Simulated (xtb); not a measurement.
# C2H8Mg2 ((HMg-mu-Me)2): GFN1-xTB

What is the vertical singlet–triplet gap of C2H8Mg2 ((HMg-mu-Me)2) at GFN1-xTB? 

The calculation is run with xtb 6.7.1.

11 further runs of the same task are left out: 11 set aside as unsound or not needed.

### Step 1. The structure to begin with

C2H8Mg2 has 12 atoms, charge 0, and is taken as a singlet. The shape comes from GFN2-xTB, which is rough for such elements, and wasn't checked as a minimum.

Bond lengths: C3–Mg4 2.144 Å, Mg1–C6 2.143 Å, Mg1–H2 1.653 Å, Mg4–H5 1.653 Å, C3–H7 1.103 Å, C3–H8 1.097 Å, C3–H9 1.107 Å, C6–H10 1.103 Å, C6–H11 1.097 Å, C6–H12 1.106 Å. Some angles: C3–Mg4–H5 144.6°, Mg4–C3–H7 108.2°, Mg4–C3–H8 117.4°, Mg4–C3–H9 113.9°, Mg1–C6–H10 108.4°, Mg1–C6–H11 117.6°, Mg1–C6–H12 113.6°, H2–Mg1–C6 145.1°, H7–C3–H8 105.0°, H7–C3–H9 106.7°.

### Step 2. Energy and gradient at GFN1-xTB

File .CHRG:

```
0
```

File .UHF:

```
0
```

File geom.xyz:

```xyz
12
C2H8Mg2
Mg     0.15724000     1.17848000     0.78433000
H     -0.11187000     2.00347000     2.19170000
C     -1.81556000    -0.44366000     0.17231000
Mg     0.05912000    -1.40260000    -0.22975000
H      0.88738000    -2.83099000    -0.14750000
C      1.61723000     0.65624000    -0.69523000
H     -1.92368000    -0.34312000     1.26517000
H     -2.72723000    -0.95718000    -0.15778000
H     -1.89841000     0.57599000    -0.25063000
H      2.31394000    -0.07486000    -0.25270000
H      2.25628000     1.45879000    -1.08436000
H      1.18555000     0.17946000    -1.59556000
```

The run is started by

```bash
$ xtb geom.xyz --gfn 1 --grad > geom.out 2> xtb.err
```

What it wrote:

```text
* xtb version 6.7.1
[...]
          :  # basis functions                  32          :
[...]
          :  # electrons                        20          :
[...]
          :  Hamiltonian                  GFN1-xTB          :
[...]
          :  net charge                          0          :
          :  unpaired electrons                  0          :
[...]
   *** convergence criteria satisfied after 10 iterations ***
[...]
         ::                     SUMMARY                     ::
         :::::::::::::::::::::::::::::::::::::::::::::::::::::
         :: total energy              -9.877162644907 Eh    ::
         :: gradient norm              0.024382494232 Eh/a0 ::
         :: HOMO-LUMO gap              3.944150798737 eV    ::
         ::.................................................::
         :: SCC energy                -9.977060839932 Eh    ::
         :: -> electrostatic           0.022645042246 Eh    ::
         :: repulsion energy           0.103754835875 Eh    ::
         :: dispersion energy         -0.003856640850 Eh    ::
         :: halogen bond corr.         0.000000000000 Eh    ::
         :: add. restraining           0.000000000000 Eh    ::
         :: total charge              -0.000000000000 e     ::
         :::::::::::::::::::::::::::::::::::::::::::::::::::::
[...]
        10        2.0000           -0.3919404             -10.6652 (HOMO)
        11                         -0.2469955              -6.7211 (LUMO)
[...]
     #   Z sym  total        # sym  WBO       # sym  WBO       # sym  WBO
 ---------------------------------------------------------------------------
     1  12      2.057 --     2      0.796     6      0.697     4      0.213
                             3      0.162
     2   1      0.965 --     1      0.796     6      0.137
     3   6      3.849 --     8      0.950     7      0.926     9      0.917
                             4      0.697     1      0.162     5      0.137
     4  12      2.057 --     5      0.796     3      0.697     1      0.213
                             6      0.162
     5   1      0.965 --     4      0.796     3      0.137
     6   6      3.849 --    11      0.950    10      0.926    12      0.917
                             1      0.697     4      0.162     2      0.137
     7   1      0.999 --     3      0.926
     8   1      0.994 --     3      0.950
     9   1      0.998 --     3      0.917
[...]
          | TOTAL ENERGY               -9.877162644907 Eh   |
          | GRADIENT NORM               0.024382494232 Eh/α |
          | HOMO-LUMO GAP               3.944150798737 eV   |
           -------------------------------------------------
[...]
```

Standard error:

```text
normal termination of xtb
```

Run time: 0.03 s. Hardware: 1 thread of Arm Neoverse N1, shared host.

### Step 3. The triplet, same level

File start.xyz:

```xyz
12
(HMg-mu-Me)2
Mg     0.15724     1.17848     0.78433
H     -0.11187     2.00347     2.19170
C     -1.81556    -0.44366     0.17231
Mg     0.05912    -1.40260    -0.22975
H      0.88738    -2.83099    -0.14750
C      1.61723     0.65624    -0.69523
H     -1.92368    -0.34312     1.26517
H     -2.72723    -0.95718    -0.15778
H     -1.89841     0.57599    -0.25063
H      2.31394    -0.07486    -0.25270
H      2.25628     1.45879    -1.08436
H      1.18555     0.17946    -1.59556
```

The run is started by

```bash
$ xtb --grad -u 2 --gfn 1 --json --parallel 1 -- start.xyz > start.out 2> xtb.err
```

What it wrote:

```text
* xtb version 6.7.1
[...]
          :  # basis functions                  32          :
[...]
          :  # electrons                        20          :
[...]
          :  Hamiltonian                  GFN1-xTB          :
[...]
          :  net charge                          0          :
          :  unpaired electrons                  2          :
[...]
   *** convergence criteria satisfied after 11 iterations ***
[...]
         ::                     SUMMARY                     ::
         :::::::::::::::::::::::::::::::::::::::::::::::::::::
         :: total energy              -9.727857631811 Eh    ::
         :: gradient norm              0.092519810367 Eh/a0 ::
         :: HOMO-LUMO gap              1.281697998303 eV    ::
         ::.................................................::
         :: SCC energy                -9.827755826837 Eh    ::
         :: -> electrostatic           0.016395798183 Eh    ::
         :: repulsion energy           0.103754835875 Eh    ::
         :: dispersion energy         -0.003856640850 Eh    ::
         :: halogen bond corr.         0.000000000000 Eh    ::
         :: add. restraining           0.000000000000 Eh    ::
         :: total charge              -0.000000000000 e     ::
         :::::::::::::::::::::::::::::::::::::::::::::::::::::
[...]
        11        1.0000           -0.2448461              -6.6626 (HOMO)
        12                         -0.1977446              -5.3809 (LUMO)
[...]
     #   Z sym  total        # sym  WBO       # sym  WBO       # sym  WBO
 ---------------------------------------------------------------------------
     1  12      1.947 --     2      0.724     4      0.421     6      0.361
                             3      0.203
     2   1      0.892 --     1      0.724
     3   6      3.663 --     8      0.956     7      0.923     9      0.921
                             4      0.360     1      0.203     6      0.178
     4  12      1.947 --     5      0.724     1      0.421     3      0.360
                             6      0.203
     5   1      0.891 --     4      0.724
     6   6      3.665 --    11      0.956    10      0.923    12      0.921
                             1      0.361     4      0.203     3      0.178
     7   1      1.013 --     3      0.923
     8   1      0.994 --     3      0.956
     9   1      1.031 --     3      0.921
[...]
          | TOTAL ENERGY               -9.727857631811 Eh   |
          | GRADIENT NORM               0.092519810367 Eh/α |
          | HOMO-LUMO GAP               1.281697998303 eV   |
           -------------------------------------------------
[...]
```

Standard error:

```text
normal termination of xtb
```

Run time: 0.036 s. Hardware: 1 thread of Arm Neoverse N1, shared host.

### Step 4. Results

Level: GFN1-xTB.

| quantity | value |
| --- | --- |
| singlet: total energy | -9.87716 Eh |
| singlet: dipole moment | 2.23 D |
| singlet: HOMO energy | -10.67 eV |
| singlet: LUMO energy | -6.72 eV |
| singlet: HOMO–LUMO gap | 3.94 eV |
| singlet: dispersion energy | -10.13 kJ/mol |
| singlet: largest force on an atom | 0.756 eV/Å |
| triplet: total energy | -9.72786 Eh |
| triplet: dipole moment | 2.74 D |
| triplet: HOMO energy (partly filled) | -6.66 eV |
| triplet: LUMO energy | -5.38 eV |
| triplet: dispersion energy | -10.13 kJ/mol |
| triplet: largest force on an atom | 3.122 eV/Å |
| vertical energy of the triplet above the singlet | 4.063 eV |

**Reading.** The method runs without spin polarisation, so open shells lack the exchange term that lowers high spin: such gaps come out too high and can have the wrong sign. The largest force (singlet) is 0.76 eV/Å: the shape isn't a stationary point for this species at this level. At this shape the triplet lies 4.06 eV (392 kJ/mol) above the singlet. Mulliken charges (singlet) run from -0.32 on C6 to +0.36 on Mg4. Mulliken charges (triplet) run from -0.24 on C6 to +0.30 on Mg1.
